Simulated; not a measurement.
# HC2: a trial structure relaxed

Aim: relax a trial structure of HC2 and see where it ends.

Program: an electronic-structure code. Level of theory: DFT PBE+D3(BJ), scalar-relativistic, plane waves, PAW. These are calculated values, not measurements.

### 1 The starting structure

The structure is cubic, space group Fm-3m (No. 225). Conventional cell: a = 5.340 Å, b = 5.340 Å, c = 5.340 Å, α = 90.00°, β = 90.00°, γ = 90.00°. H (site symmetry m-3m) is surrounded by 8 C at 2.31 Å. Around C (site symmetry -43m) lie 4 H at 2.31 Å.

Structure file:

```cif
data_structure
_symmetry_space_group_name_H-M 'P 1'
_symmetry_Int_Tables_number 1
_cell_length_a 3.7759
_cell_length_b 3.7759
_cell_length_c 3.7759
_cell_angle_alpha 60.000
_cell_angle_beta 60.000
_cell_angle_gamma 60.000
_cell_volume 38.07
loop_
_atom_site_label
_atom_site_type_symbol
_atom_site_fract_x
_atom_site_fract_y
_atom_site_fract_z
_atom_site_occupancy
H1 H 0.00000 0.00000 0.00000 1
C1 C 0.25000 0.25000 0.25000 1
C2 C 0.75000 0.75000 0.75000 1
```

A structure generator made this guess: species swapped into a database cell of Na2Se (Fm-3m, No. 225), with C on the Na sites and H on the Se sites. Its size is a rough estimate.

### 2 A first look at the guess

Contents of input.yaml:

```yaml
crystal:
  lattice:
    - [0.0, 2.66996015, 2.66996015]
    - [2.66996015, 0.0, 2.66996015]
    - [2.66996015, 2.66996015, 0.0]
  atoms:
    - { symbol: H, position: [0.0, 0.0, 0.0] }
    - { symbol: C, position: [0.25, 0.25, 0.25] }
    - { symbol: C, position: [0.75, 0.75, 0.75] }
basis:
  ecutwfc: 420
kpoints:
  mp_grid: { grid: [6, 6, 6] }
hamiltonian:
  xc: pbe
  dispersion: d3bj
scf:
  occupations: { method: gaussian, width: 0.1 }
  lower_state_search: "off"
output:
  forces: true
  stress: true
  eigenvalues: true
```

On the command line:

```console
$ dft run input.yaml --threads 1 --pin off --max-ram 2560MiB --backend cpu --events-out ev --progress --plain --runs-dir out
```

Output, cut to the lines that bear on the results:

```text
[...]
SCF converged after 6 iterations
Free energy (F): -505.373739 eV
[...]
E sigma→0 (E₀):  -505.368600 eV
Entropy (-TS):   -0.010280 eV (-3.427 meV/atom)
Fermi energy:    0.725359 eV
[...]
--- Forces (eV/Å), atoms counted from 1 ---
  atom   1  H     -0.00000000     0.00000000    -0.00000000
  atom   2  C      0.00000000     0.00000000     0.00000000
  atom   3  C      0.00000000     0.00000000     0.00000000
[...]
--- Stress (GPa, compression-positive) ---
      -28.824038      -0.000000       0.000000
       -0.000000     -28.824038      -0.000000
        0.000000       0.000000     -28.824038
  P = ⅓ Tr σ = -28.8240 GPa (-288.240 kbar)
--- Band table (eV; the first three rows and the last of 16) ---
  k-point 0: bands = ["-10.5728", "-4.5850", "0.5660", "0.5660", "0.5660", "2.5334", "3.4400", "3.4400", "3.4400"]
[...]
```

Run time: 1.5 s. Hardware: 1 thread of Intel Xeon at 2.50GHz (Skylake/Cascade Lake), shared host; peak memory 0.28 GiB.

From the probe: pressure -28.8 GPa, largest force 0.00 eV/Å, gap on this mesh none (metal). A cheap, loose relaxation comes first.

### 3 Spin check on a coarse mesh

Changes to input.yaml since step 2:

```diff
@@ -7,4 +7,4 @@
     - { symbol: H, position: [0.0, 0.0, 0.0] }
-    - { symbol: C, position: [0.25, 0.25, 0.25] }
-    - { symbol: C, position: [0.75, 0.75, 0.75] }
+    - { symbol: C, position: [0.25, 0.25, 0.25], spin: 1.0 }
+    - { symbol: C, position: [0.75, 0.75, 0.75], spin: 1.0 }
 basis:
@@ -23 +23,4 @@
   eigenvalues: true
+  populations: true
+magnetization:
+  spin_polarized: true
```

On the command line:

```console
$ dft run input.yaml --threads 1 --pin off --max-ram 2560MiB --backend cpu --events-out ev --progress --plain --runs-dir out
```

Output, cut to the lines that bear on the results:

```text
[...]
SCF converged after 18 iterations
Magnetization: -0.0000 μB (4.5000 up, 4.5000 down)
Absolute magnetization: 0.0000 μB (∫|ρ↑−ρ↓|, with the PAW one-centre terms)
Spin contamination: 0.0000 ħ² per cell (⟨S²⟩ above its minimum at these occupations)
[...]
       -0.000000       0.000000     -28.824590
  P = ⅓ Tr σ = -28.8246 GPa (-288.246 kbar)
--- Band table (eV; the first three rows and the last of 32) ---
  k-point 0 ↑: bands = ["-10.5728", "-4.5851", "0.5659", "0.5659", "0.5659", "2.5336", "3.4399", "3.4399", "3.4399", "12.2578"]
[...]
--- Löwdin populations: 3 sites ---
  site symbol       q [e]    m [muB]
     0      H      0.7879     0.0000
     1      C      4.0938    -0.0000
     2      C      4.0938    -0.0000
  spilling = 0.002732 (of n_electrons = 9.000000)
```

It took 5.2 s on 1 thread of Intel Xeon at 2.50GHz (Skylake/Cascade Lake), shared host; peak memory 0.29 GiB.

Site by site:

| atom | Löwdin electrons |
| --- | --- |
| H1 | 0.79 |
| C2 | 4.09 |
| C3 | 4.09 |

The same cell is solved with trial moments on C. The largest site moment that stays is 0.00 μB and the cell's total 0.00 μB. The workflow keeps spin only above 0.25 μB on a site, so the next run goes without spin.

[end of part 1 of 3]
